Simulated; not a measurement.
**Ti: one candidate structure**

Aim: relax Ti from this start, F type (C2/m, No. 12), and see where it ends.

Program: an electronic-structure code. Level of theory: DFT PBE, scalar-relativistic, plane waves, PAW. These are calculated values, not measurements.

### Step 1. The system as given

It takes space group C2/m (No. 12, monoclinic). The conventional cell has a = 5.896 Å, b = 3.516 Å, c = 7.808 Å, α = 90.00°, β = 102.17°, γ = 90.00°. Ti (site symmetry m) is surrounded by 1 Ti at 1.54 Å. Around Ti (site symmetry m) lie 1 Ti at 1.55 Å.

Structure file:

```
CELL_PARAMETERS angstrom
2.94779 -1.75795 0.00000
2.94779 1.75795 0.00000
-1.64649 0.00000 7.63212
ATOMIC_POSITIONS crystal
Ti 0.05040 0.05040 0.09960
Ti 0.94960 0.94960 0.90040
Ti 0.50500 0.50500 0.60000
Ti 0.49500 0.49500 0.40000
```

### Step 2. Quick check of gap, pressure and forces

Contents of input.yaml:

```yaml
crystal:
  lattice:
    - [2.9477899156, -1.7579547133, 0.0]
    - [2.9477899156, 1.7579547133, 0.0]
    - [-1.6464853775, 0.0, 7.6321175109]
  atoms:
    - { symbol: Ti, position: [0.0504, 0.0504, 0.0996] }
    - { symbol: Ti, position: [0.9496, 0.9496, 0.9004] }
    - { symbol: Ti, position: [0.505, 0.505, 0.6] }
    - { symbol: Ti, position: [0.495, 0.495, 0.4] }
basis:
  ecutwfc: 420
kpoints:
  mp_grid: { grid: [6, 6, 4] }
hamiltonian:
  xc: pbe
scf:
  occupations: { method: gaussian, width: 0.1 }
  lower_state_search: "off"
output:
  forces: true
  stress: true
  eigenvalues: true
```

The log of the run, shortened:

```text
[...]
SCF converged after 8 iterations
Free energy (F): -9986.568695 eV
[...]
E sigma→0 (E₀):  -9986.559002 eV
Entropy (-TS):   -0.019386 eV (-4.846 meV/atom)
Fermi energy:    10.319161 eV
[...]
--- Forces (eV/Å), atoms counted from 1 ---
  atom   1  Ti     5.10525161     0.00000000    26.55021800
  atom   2  Ti    -5.10525161    -0.00000000   -26.55021800
  atom   3  Ti    -5.00456378     0.00000000    25.44995639
  atom   4  Ti     5.00456378    -0.00000000   -25.44995639
[...]
--- Stress (GPa, compression-positive) ---
       -6.274608       0.000000      -0.177934
        0.000000     -10.918445       0.000000
       -0.177935       0.000000     163.260984
  P = ⅓ Tr σ = 48.6893 GPa (486.893 kbar)
--- Band table (eV; the first three rows and the last of 47) ---
[...]
```

It took 4 s on 1 thread of an x86-64 CPU, shared host; peak memory 0.49 GiB.

The probe gives pressure 48.7 GPa, largest force 27.04 eV/Å, gap on this mesh none (metal). With stress or forces this large, a rough relaxation on a coarse mesh goes ahead of the careful one.

### Step 3. A loose first relaxation

input.yaml: that of step 2 with these lines changed.

```diff
@@ -13,3 +13,3 @@
 kpoints:
-  mp_grid: { grid: [6, 6, 4] }
+  mp_grid: { grid: [6, 6, 2] }
 hamiltonian:
@@ -23 +23,6 @@
   eigenvalues: true
+relax:
+  adjacent_minimum: "off"
+  f_tol: 0.04
+  max_steps: 70
+  cell: { stress_tol: 0.4 }
```

The log of the run:

```text
Warning: RAYON_NUM_THREADS=1 ignored (pool sized by the plan → 1); use --threads N
Engine: dft, x86_64-unknown-linux-gnu
Pseudopotentials: kind: paw
Pseudopotential: Ti, paw, valence charge 12, recommended cutoff 420 eV (normal), Ti.paw
Functional definition: PBE
  parameter kappa = 0.804
  parameter beta = 0.06672455060314922
  exchange = pbe_x(kappa = kappa, mu = beta*pi^2/3)
  correlation = pbe_c(beta = beta)
Crystal: 4 atoms, lattice volume = 79.101 Å³
Basis set: ecut = 420 eV, 1547 PW (Γ), exchange–correlation on 48×48×108 points (8 copies of the dense FFT grid, shifted against one another)
Bands: 29, of which v1, the nominal top of the filled ones, is band 24 counted from 1 (23 counted from 0)
Symmetry: 4 space group operations
Space group: C2/m (ITA 12), of the structure as read, at distance tolerance 4.3e-5 Å
k-points: 26 of 72
Non-local potential: Ti, projectors of the file, l = 0: 3, l = 1: 2, l = 2: 3, l = 3: 1
PAW form: soft (Blöchl's): semilocal exchange-correlation on the pseudo side does not see the compensation charge
PAW one-centre angular grid: Ti, 590 points (default); XC on 64 Gauss nodes
Initial density: superposition of atomic densities (neutral atoms: chi_scale 0, normalization atom), corrected by the library's trained network
Initial wavefunctions: pseudopotential atomic-orbital guess
Functional: x = pbe(κ = 0.804, μ = 0.2195149727645171), c = pbe(β = 0.06672455060314922)
SCF iter   1: F=—  HF=-9987.538107 eV  |F-HF|=—  |Δ(HF+E_count)|=         —  Δρ=5.77e-2  dr2=4.07e0  ethr=1.77e-3  ⟨swp⟩=5.3  Hψ=2909  notcnv=0
preconditioner: auto → Kerker (q_TF=auto, 2.510 Å⁻¹)  [metal: Δε(μ)=0.006 eV  Ē_g=2.698 eV  σ=0.100 eV  W_gap=0.04  n_scr=26 (ndim 8)  ℏωp=16.7 eV  f_vac=0.000  D(μ)=5.91/eV (n_scr^D=62)]
SCF iter   2: F=—  HF=-9986.805332 eV  |F-HF|=—  |Δ(HF+E_count)|=   7.33e-1  Δρ=2.85e-2  dr2=1.04e0  ethr=1.77e-3  ⟨swp⟩=2.5  Hψ=1381  notcnv=0  defer=3
SCF iter   3: F=—  HF=-9986.556652 eV  |F-HF|=—  |Δ(HF+E_count)|=   2.49e-1  Δρ=4.72e-3  dr2=2.72e-2  ethr=1.77e-3  ⟨swp⟩=2.5  Hψ=1174  notcnv=0  defer=3
SCF iter   4: F=—  HF=-9986.554270 eV  |F-HF|=—  |Δ(HF+E_count)|=   2.38e-3  Δρ=1.29e-3  dr2=1.01e-3  ethr=5.67e-5  ⟨swp⟩=2.2  Hψ=1152  notcnv=0  defer=3
SCF iter   5: F=—  HF=-9986.554535 eV  |F-HF|=—  |Δ(HF+E_count)|=   2.65e-4  Δρ=3.17e-4  dr2=9.04e-5  ethr=2.11e-6  ⟨swp⟩=2.1  Hψ=993  notcnv=0  defer=3
SCF iter   6: F=—  HF=-9986.554535 eV  |F-HF|=—  |Δ(HF+E_count)|=   4.56e-8  Δρ=9.63e-5  dr2=7.25e-6  ethr=1.88e-7  ⟨swp⟩=2.5  Hψ=1254  notcnv=0  defer=3
SCF iter   7: F=—  HF=-9986.554536 eV  |F-HF|=—  |Δ(HF+E_count)|=   1.24e-6  Δρ=1.93e-5  dr2=2.99e-7  ethr=1.51e-8  ⟨swp⟩=2.3  Hψ=1058  notcnv=0  defer=3
SCF iter   8: F=-9986.554536 eV  HF=-9986.554536 eV  |F-HF|=2.76e-9  |Δ(HF+E_count)|=   5.98e-8  Δρ=5.11e-6  dr2=2.53e-8  ethr=2.08e-10  ⟨swp⟩=6.7  Hψ=3143  notcnv=0
SCF 1 converged in 8 iterations: F = -9986.554536 eV  dr2 = 2.53e-8
relax step   1: F+E_penalty+E_count = -9986.55453627 eV  Δ(F+E_penalty+E_count) = +0.000e0 eV  max|allowed force component| = 2.657e1 eV/Å  Δτ_max = 0.0000 Å  P = +48.798 GPa  Ω = 79.101 Å³  (8 SCF iters, dr2 threshold 1.00e-7 eV, accepted)
Crystal: 4 atoms, lattice volume = 73.905 Å³
Basis set: ecut = 420 eV, 1495 PW (Γ), exchange–correlation on 48×48×108 points (8 copies of the dense FFT grid, shifted against one another)
Initial density: handed on by an earlier stage of this run
Initial wavefunctions: those handed on with the density
SCF iter   1: F=—  HF=-9996.307204 eV  |F-HF|=—  |Δ(HF+E_count)|=         —  Δρ=9.16e-2  dr2=7.41e0  ethr=3.10e-3  ⟨swp⟩=8.0  Hψ=3864  notcnv=0
preconditioner: auto → Kerker (q_TF=auto, 2.539 Å⁻¹)  [metal: Δε(μ)=0.057 eV  Ē_g=2.909 eV  σ=0.100 eV  W_gap=0.30  n_scr=24 (ndim 8)  ℏωp=17.3 eV  f_vac=0.000  D(μ)=4.89/eV (n_scr^D=48)]
SCF iter   2: F=—  HF=-9994.853563 eV  |F-HF|=—  |Δ(HF+E_count)|=    1.45e0  Δρ=3.71e-2  dr2=1.36e0  ethr=3.10e-3  ⟨swp⟩=4.0  Hψ=1799  notcnv=0  defer=6
SCF iter   3: F=—  HF=-9994.546154 eV  |F-HF|=—  |Δ(HF+E_count)|=   3.07e-1  Δρ=7.77e-3  dr2=4.94e-2  ethr=2.83e-3  ⟨swp⟩=2.2  Hψ=1066  notcnv=0  defer=6
SCF iter   4: F=—  HF=-9994.537419 eV  |F-HF|=—  |Δ(HF+E_count)|=   8.73e-3  Δρ=1.38e-3  dr2=1.89e-3  ethr=1.03e-4  ⟨swp⟩=2.3  Hψ=1300  notcnv=0  defer=3
SCF iter   5: F=—  HF=-9994.537304 eV  |F-HF|=—  |Δ(HF+E_count)|=   1.16e-4  Δρ=4.49e-4  dr2=1.72e-4  ethr=3.93e-6  ⟨swp⟩=2.0  Hψ=956  notcnv=0  defer=3
SCF iter   6: F=—  HF=-9994.537302 eV  |F-HF|=—  |Δ(HF+E_count)|=   1.36e-6  Δρ=1.28e-4  dr2=1.57e-5  ethr=3.58e-7  ⟨swp⟩=2.1  Hψ=1160  notcnv=0  defer=3
SCF iter   7: F=—  HF=-9994.537299 eV  |F-HF|=—  |Δ(HF+E_count)|=   3.23e-6  Δρ=2.75e-5  dr2=5.62e-7  ethr=3.26e-8  ⟨swp⟩=2.1  Hψ=1118  notcnv=0  defer=3
SCF iter   8: F=-9994.537299 eV  HF=-9994.537299 eV  |F-HF|=2.29e-8  |Δ(HF+E_count)|=   5.39e-8  Δρ=8.95e-6  dr2=5.28e-8  ethr=8.33e-10  ⟨swp⟩=6.7  Hψ=3558  notcnv=0
SCF 2 converged in 8 iterations: F = -9994.537299 eV  dr2 = 5.28e-8
relax step   2: F+E_penalty+E_count = -9994.53729886 eV  Δ(F+E_penalty+E_count) = -7.983e0 eV  max|allowed force component| = 5.366e0 eV/Å  Δτ_max = 0.1610 Å  P = +8.921 GPa  Ω = 73.905 Å³  energy of the carried Pulay correction = +3.198e-3 eV  (8 SCF iters, dr2 threshold 4.00e-7 eV, accepted)
Crystal: 4 atoms, lattice volume = 69.967 Å³
Basis set: ecut = 420 eV, 1381 PW (Γ), exchange–correlation on 48×48×108 points (8 copies of the dense FFT grid, shifted against one another)
iter 1 solved again at ethr=1.88e-3 eV; its pass at ethr=3.10e-3 eV (dr2=9.03e-1 eV) is discarded
SCF iter   1: F=—  HF=-9996.385949 eV  |F-HF|=—  |Δ(HF+E_count)|=         —  Δρ=3.82e-2  dr2=9.06e-1  ethr=1.88e-3  ⟨swp⟩=1.0  Hψ=4631  notcnv=0
preconditioner: auto → Kerker (q_TF=auto, 2.562 Å⁻¹)  [metal: Δε(μ)=0.010 eV  Ē_g=2.726 eV  σ=0.100 eV  W_gap=0.06  n_scr=22 (ndim 8)  ℏωp=17.8 eV  f_vac=0.000  D(μ)=6.50/eV (n_scr^D=80)]
SCF iter   2: F=—  HF=-9996.217928 eV  |F-HF|=—  |Δ(HF+E_count)|=   1.68e-1  Δρ=1.77e-2  dr2=1.90e-1  ethr=1.88e-3  ⟨swp⟩=2.6  Hψ=1041  notcnv=0
SCF iter   3: F=—  HF=-9996.186685 eV  |F-HF|=—  |Δ(HF+E_count)|=   3.12e-2  Δρ=3.55e-3  dr2=5.92e-3  ethr=3.97e-4  ⟨swp⟩=2.1  Hψ=1074  notcnv=0
SCF iter   4: F=—  HF=-9996.187173 eV  |F-HF|=—  |Δ(HF+E_count)|=   4.88e-4  Δρ=6.30e-4  dr2=2.31e-4  ethr=1.23e-5  ⟨swp⟩=2.2  Hψ=1101  notcnv=0
SCF iter   5: F=—  HF=-9996.187260 eV  |F-HF|=—  |Δ(HF+E_count)|=   8.73e-5  Δρ=1.35e-4  dr2=1.20e-5  ethr=4.82e-7  ⟨swp⟩=2.1  Hψ=1315  notcnv=0
SCF iter   6: F=—  HF=-9996.187260 eV  |F-HF|=—  |Δ(HF+E_count)|=   9.34e-8  Δρ=3.02e-5  dr2=5.22e-7  ethr=2.50e-8  ⟨swp⟩=2.7  Hψ=1390  notcnv=0
SCF iter   7: F=-9996.187260 eV  HF=-9996.187260 eV  |F-HF|=6.34e-9  |Δ(HF+E_count)|=   8.63e-9  Δρ=6.38e-6  dr2=2.76e-8  ethr=8.33e-10  ⟨swp⟩=6.1  Hψ=3436  notcnv=0
SCF 3 converged in 7 iterations: F = -9996.187260 eV  dr2 = 2.76e-8
relax step   3: F+E_penalty+E_count = -9996.18726002 eV  Δ(F+E_penalty+E_count) = -1.650e0 eV  max|allowed force component| = 2.698e0 eV/Å  Δτ_max = 0.1942 Å  P = +4.176 GPa  Ω = 69.967 Å³  energy of the carried Pulay correction = +5.771e-3 eV  (7 SCF iters, dr2 threshold 4.00e-7 eV, accepted)
[... from here on, the SCF cycles and remarks between the steps are left out ...]
relax step   4: F+E_penalty+E_count = -9997.12607554 eV  Δ(F+E_penalty+E_count) = -9.388e-1 eV  max|allowed force component| = 1.913e0 eV/Å  Δτ_max = 0.1952 Å  P = +6.832 GPa  Ω = 65.859 Å³  energy of the carried Pulay correction = +8.604e-3 eV  (7 SCF iters, dr2 threshold 4.00e-7 eV, accepted)
relax step   5: F+E_penalty+E_count = -9997.63885900 eV  Δ(F+E_penalty+E_count) = -5.128e-1 eV  max|allowed force component| = 1.638e0 eV/Å  Δτ_max = 0.0563 Å  P = +5.709 GPa  Ω = 66.326 Å³  energy of the carried Pulay correction = +8.273e-3 eV  (6 SCF iters, dr2 threshold 4.00e-7 eV, accepted)
relax step   6: F+E_penalty+E_count = -9998.22903225 eV  Δ(F+E_penalty+E_count) = -5.902e-1 eV  max|allowed force component| = 7.752e-1 eV/Å  Δτ_max = 0.1680 Å  P = +2.217 GPa  Ω = 68.350 Å³  energy of the carried Pulay correction = +6.867e-3 eV  (7 SCF iters, dr2 threshold 4.00e-7 eV, accepted)
relax step   7: F+E_penalty+E_count = -9998.44190655 eV  Δ(F+E_penalty+E_count) = -2.129e-1 eV  max|allowed force component| = 2.634e-1 eV/Å  Δτ_max = 0.1049 Å  P = -0.172 GPa  Ω = 69.197 Å³  energy of the carried Pulay correction = +6.290e-3 eV  (6 SCF iters, dr2 threshold 4.00e-7 eV, accepted)
relax step   8: F+E_penalty+E_count = -9998.47192879 eV  Δ(F+E_penalty+E_count) = -3.002e-2 eV  max|allowed force component| = 9.655e-2 eV/Å  Δτ_max = 0.0445 Å  P = +0.112 GPa  Ω = 68.841 Å³  energy of the carried Pulay correction = +6.531e-3 eV  (6 SCF iters, dr2 threshold 4.00e-7 eV, accepted)
relax step   9: F+E_penalty+E_count = -9998.48036949 eV  Δ(F+E_penalty+E_count) = -8.441e-3 eV  max|allowed force component| = 1.466e-2 eV/Å  Δτ_max = 0.0518 Å  P = +0.142 GPa  Ω = 68.935 Å³  energy of the carried Pulay correction = +6.467e-3 eV  (6 SCF iters, dr2 threshold 4.00e-7 eV, accepted)
relax step  10: F+E_penalty+E_count = -9998.53352912 eV  Δ(F+E_penalty+E_count) = -5.316e-2 eV  max|allowed force component| = 1.560e-2 eV/Å  Δτ_max = 0.0000 Å  P = +1.313 GPa  Ω = 68.935 Å³  stress off target by 3.72e0 GPa  SCF on the basis re-selected at this cell (its energy is not comparable with the rows above)  (6 SCF iters)
relax step  11: F+E_penalty+E_count = -9998.55175510 eV  Δ(F+E_penalty+E_count) = -1.823e-2 eV  max|allowed force component| = 1.397e-2 eV/Å  Δτ_max = 0.0344 Å  P = +0.382 GPa  Ω = 69.470 Å³  energy of the carried Pulay correction = -5.018e-5 eV  (6 SCF iters, dr2 threshold 4.00e-7 eV, accepted)
relax step  12: F+E_penalty+E_count = -9998.55269843 eV  Δ(F+E_penalty+E_count) = -9.433e-4 eV  max|allowed force component| = 1.996e-2 eV/Å  Δτ_max = 0.0102 Å  P = -0.023 GPa  Ω = 69.719 Å³  energy of the carried Pulay correction = -7.347e-5 eV  (6 SCF iters, dr2 threshold 4.00e-7 eV, accepted)
Basis set: ecut = 420 eV, 1345 PW (Γ), exchange–correlation on 40×40×144 points (8 copies of the dense FFT grid, shifted against one another)
iter 1 solved again at ethr=8.76e-8 eV; its pass at ethr=3.10e-3 eV (dr2=4.21e-5 eV) is discarded
SCF iter   1: F=—  HF=-9998.552731 eV  |F-HF|=—  |Δ(HF+E_count)|=         —  Δρ=1.46e-4  dr2=3.35e-7  ethr=8.76e-8  ⟨swp⟩=3.2  Hψ=4608  notcnv=0
preconditioner: auto → Kerker (q_TF=auto, 2.564 Å⁻¹)  [metal: Δε(μ)=0.079 eV  Ē_g=2.328 eV  σ=0.100 eV  W_gap=0.42  n_scr=18 (ndim 8)  ℏωp=17.8 eV  f_vac=0.000  D(μ)=5.08/eV (n_scr^D=58)]
SCF iter   2: F=—  HF=-9998.552758 eV  |F-HF|=—  |Δ(HF+E_count)|=   2.71e-5  Δρ=7.43e-5  dr2=8.59e-8  ethr=6.98e-10  ⟨swp⟩=1.5  Hψ=775  notcnv=0
iter 3 did not close the SCF: its close was put off for the readings that it lacked (scf_convergence_deferred on its scf_iter line)
SCF iter   3: F=-9998.552767 eV  HF=-9998.552767 eV  |F-HF|=5.58e-10  |Δ(HF+E_count)|=   8.93e-6  Δρ=8.89e-7  dr2=1.80e-10  ethr=1.79e-10  ⟨swp⟩=1.0  Hψ=754  notcnv=0
iter 4 did not close the SCF: its close was put off for the readings that it lacked (scf_convergence_deferred on its scf_iter line)
SCF iter   4: F=-9998.552767 eV  HF=-9998.552767 eV  |F-HF|=7.28e-12  |Δ(HF+E_count)|=  5.91e-10  Δρ=2.39e-7  dr2=2.50e-11  ethr=1.00e-12  ⟨swp⟩=1.8  Hψ=828  notcnv=0
iter 5 did not close the SCF: its close was put off for the readings that it lacked (scf_convergence_deferred on its scf_iter line)
SCF iter   5: F=-9998.552767 eV  HF=-9998.552767 eV  |F-HF|=1.82e-12  |Δ(HF+E_count)|=  1.27e-11  Δρ=3.56e-8  dr2=9.42e-13  ethr=1.00e-12  ⟨swp⟩=1.0  Hψ=754  notcnv=0
iter 6 did not close the SCF: its close was put off for the readings that it lacked (scf_convergence_deferred on its scf_iter line)
SCF iter   6: F=-9998.552767 eV  HF=-9998.552767 eV  |F-HF|=0.00e0  |Δ(HF+E_count)|=    0.00e0  Δρ=1.14e-8  dr2=8.27e-14  ethr=1.00e-12  ⟨swp⟩=1.0  Hψ=754  notcnv=0
SCF iter   7: F=-9998.552767 eV  HF=-9998.552767 eV  |F-HF|=3.64e-12  |Δ(HF+E_count)|=  1.82e-12  Δρ=2.59e-9  dr2=4.54e-15  ethr=1.00e-12  ⟨swp⟩=1.0  Hψ=1612  notcnv=0
SCF 13 converged in 7 iterations: F = -9998.552767 eV  dr2 = 4.54e-15
relax step  13: F+E_penalty+E_count = -9998.55276708 eV  Δ(F+E_penalty+E_count) = -6.866e-5 eV  max|allowed force component| = 1.997e-2 eV/Å  Δτ_max = 0.0000 Å  P = -0.022 GPa  Ω = 69.719 Å³  stress off target by 5.59e-2 GPa  SCF on the basis re-selected at this cell (its energy is not comparable with the rows above)  (7 SCF iters)
basis re-selected at this cell: Δ(F+E_penalty+E_count) = -6.866e-5 eV, ΔP = +0.001 GPa vs the last step (what re-selecting the basis moved, of the pressure what is left beyond the Pulay correction that the steps carried, after the strain that the cell walked since its last selection, with what the two solves' SCF thresholds leave and, on support functions, any second-order correction that the steps lacked; it is no measure of the basis error at this ecutwfc). The dense FFT grid was sized anew with the basis: this SCF ran on 20×20×72 points, the steps before it on 20×20×64, so part of this shift can come from that change (see relax.cell in the input reference). This SCF's stress stands 5.59e-2 GPa from its target on what of the cell is left free (relax.cell.stress_tol is 4.00e-1 GPa) and its largest allowed force component is 2.00e-2 eV/Å (relax.f_tol is 4.00e-2 eV/Å): within both
SCF converged after 7 iterations
Free energy (F): -9998.552767 eV
Harris-Foulkes:  -9998.552767 eV  (|F-HF|=3.64e-12)
Internal energy: -9998.527353 eV  (E = F + TS)
E sigma→0 (E₀):  -9998.540060 eV
Entropy (-TS):   -0.025414 eV (-6.354 meV/atom)
Fermi energy:    13.256347 eV
--- Per-component energies (eV) ---
  E_band       = -632.293312
  E_kinetic    = 1089.258775
  E_local      = -3258.330103  (includes V_loc(G=0)·N_el)
  E_nonlocal   = 32.177414
  E_hartree    = 1337.737859
  E_xc         = -389.722506
  E_vxc        = -487.549587  (∫ρ·V_xc dr)
  E_paw        = -4190.217078  (= ΣΔE_a)
  E_vpaw       = -683.325978  (= ΣTr[D̂ρ^β])
  E_aug_tail   = 0.000447  (compensation charges beyond the density's cutoff)
  E_ewald      = -4619.432160
  E_smearing   = -0.025414  (= −TS)
  E_closure    = 0.000000  (closes the sum)
  Σ components = -9998.552767   (vs F -9998.552767, Δ=0.00e0)
--- Forces (eV/Å), atoms counted from 1 ---
  atom   1  Ti    -0.00659189     0.00000000    -0.01996680
  atom   2  Ti     0.00659189    -0.00000000     0.01996680
  atom   3  Ti    -0.00293650     0.00000000     0.00122072
  atom   4  Ti     0.00293650     0.00000000    -0.00122072
  max |Σ_I F_I| component: 8.67e-19 eV/Å
--- Stress (GPa, compression-positive) ---
       -0.026131       0.000000       0.039641
        0.000000      -0.037332       0.000000
        0.039641       0.000000      -0.003135
  P = ⅓ Tr σ = -0.0222 GPa (-0.222 kbar)
--- Band table (eV; the first three rows and the last of 26) ---
  k-point 0: bands = ["-43.4970", "-43.4348", "-43.4103", "-43.3496", "-20.0597", "-19.7335", "-19.7123", "-19.4685", "-19.4532", "-19.4227", "-19.4095", "-19.3945", "-19.3789", "-19.3753", "-19.3478", "-19.3393", "7.1446", "8.9504", "8.9578", "10.6419", "13.2960", "13.3683", "13.9194", "13.9528", "14.0417", "14.0717", "14.1312", "14.1458", "14.1730"]
  k-point 1: bands = ["-43.4907", "-43.4553", "-43.3889", "-43.3568", "-19.9840", "-19.9388", "-19.4951", "-19.4648", "-19.4627", "-19.4505", "-19.4337", "-19.4176", "-19.3834", "-19.3701", "-19.3517", "-19.3427", "7.6153", "7.6789", "10.2544", "10.2799", "13.3682", "13.3804", "13.8299", "13.8653", "13.9420", "13.9636", "14.0254", "14.0320", "14.2408"]
  k-point 2: bands = ["-43.4711", "-43.4171", "-43.3895", "-43.3371", "-20.0011", "-19.7726", "-19.7224", "-19.5715", "-19.5036", "-19.4985", "-19.4791", "-19.4563", "-19.4497", "-19.4116", "-19.3978", "-19.3685", "7.9138", "9.4218", "9.7335", "11.2294", "12.8308", "12.8778", "13.1939", "13.4318", "13.6959", "14.0286", "14.0845", "14.3294", "14.4519"]
  k-point 25: bands = ["-43.3870", "-43.3678", "-43.3262", "-43.3110", "-20.0089", "-20.0077", "-19.8960", "-19.8573", "-19.7239", "-19.6001", "-19.5820", "-19.5542", "-19.5438", "-19.4851", "-19.4617", "-19.4288", "10.6748", "10.6762", "11.2037", "11.2850", "11.8317", "11.8336", "12.5069", "12.9699", "13.8071", "13.9943", "14.2353", "14.2971", "14.5235"]
--- Relaxed structure (11 steps of the walk, 11 accepted, 2 SCFs on fresh bases) ---
  F+E_penalty+E_count = -9998.55276708 eV   max|allowed force component| = 1.997e-2 eV/Å   (the final SCF, on the basis selected at the relaxed cell)
  cell:  # Å, volume = 69.7186 Å³
    - [2.5392790408325907, -1.456177836881084, -0.05453325485907471]
    - [2.5392790408325907, 1.456177836881084, -0.05453325485907453]
    - [-1.5595039507839892, 4.0607820927221883e-16, 9.460931182861646]
  atoms:
    - { symbol: Ti, position: [0.20664089073886732, 0.20664089073886735, 0.12600186270647953] }
    - { symbol: Ti, position: [0.793359109261133, 0.793359109261133, 0.8739981372935205] }
    - { symbol: Ti, position: [0.3774337602520227, 0.3774337602520227, 0.6251785471439155] }
    - { symbol: Ti, position: [0.6225662397479775, 0.6225662397479774, 0.37482145285608465] }
```

Wall time 33 s (1 thread of an x86-64 CPU, shared host); peak memory 0.5 GiB.

Step by step:

```csv
step,energy from step 1 (eV/cell),largest force component (eV/Å),pressure (GPa),volume (Å³)
1,0.0000,26.5686,48.80,79.10
2,-7.9828,5.3662,8.92,73.90
3,-9.6327,2.6982,4.18,69.97
4,-10.5715,1.9129,6.83,65.86
5,-11.0843,1.6376,5.71,66.33
6,-11.6745,0.7752,2.22,68.35
7,-11.8874,0.2634,-0.17,69.20
8,-11.9174,0.0966,0.11,68.84
9,-11.9258,0.0147,0.14,68.93
10,-11.9790,0.0156,1.31,68.93
11,-11.9972,0.0140,0.38,69.47
12,-11.9982,0.0200,-0.02,69.72
13,-11.9982,0.0200,-0.02,69.72
```

Step 1 is the start. Steps 10, 13 each repeat the geometry before them on a plane-wave basis chosen anew, so the energy can jump there without any move.

Lengths and angles in the start's conventional setting:

|  | before | after | change |
| --- | --- | --- | --- |
| a (Å) | 5.896 | 5.080 | -13.8 % |
| b (Å) | 3.516 | 2.912 | -17.2 % |
| c (Å) | 7.808 | 9.589 | +22.8 % |
| β (°) | 102.17 | 100.59 | -1.5 % |
| volume (Å³/atom) | 19.78 | 17.43 | -11.9 % |
| shortest distance (Å) | 1.543 | 2.882 | +86.7 % |
| space group (0.01 Å) | C2/m | C2/m | same |

The run keeps the 4 symmetry operations of the start, so it could not have lowered the symmetry.

(Continued in part 2 of 2.)
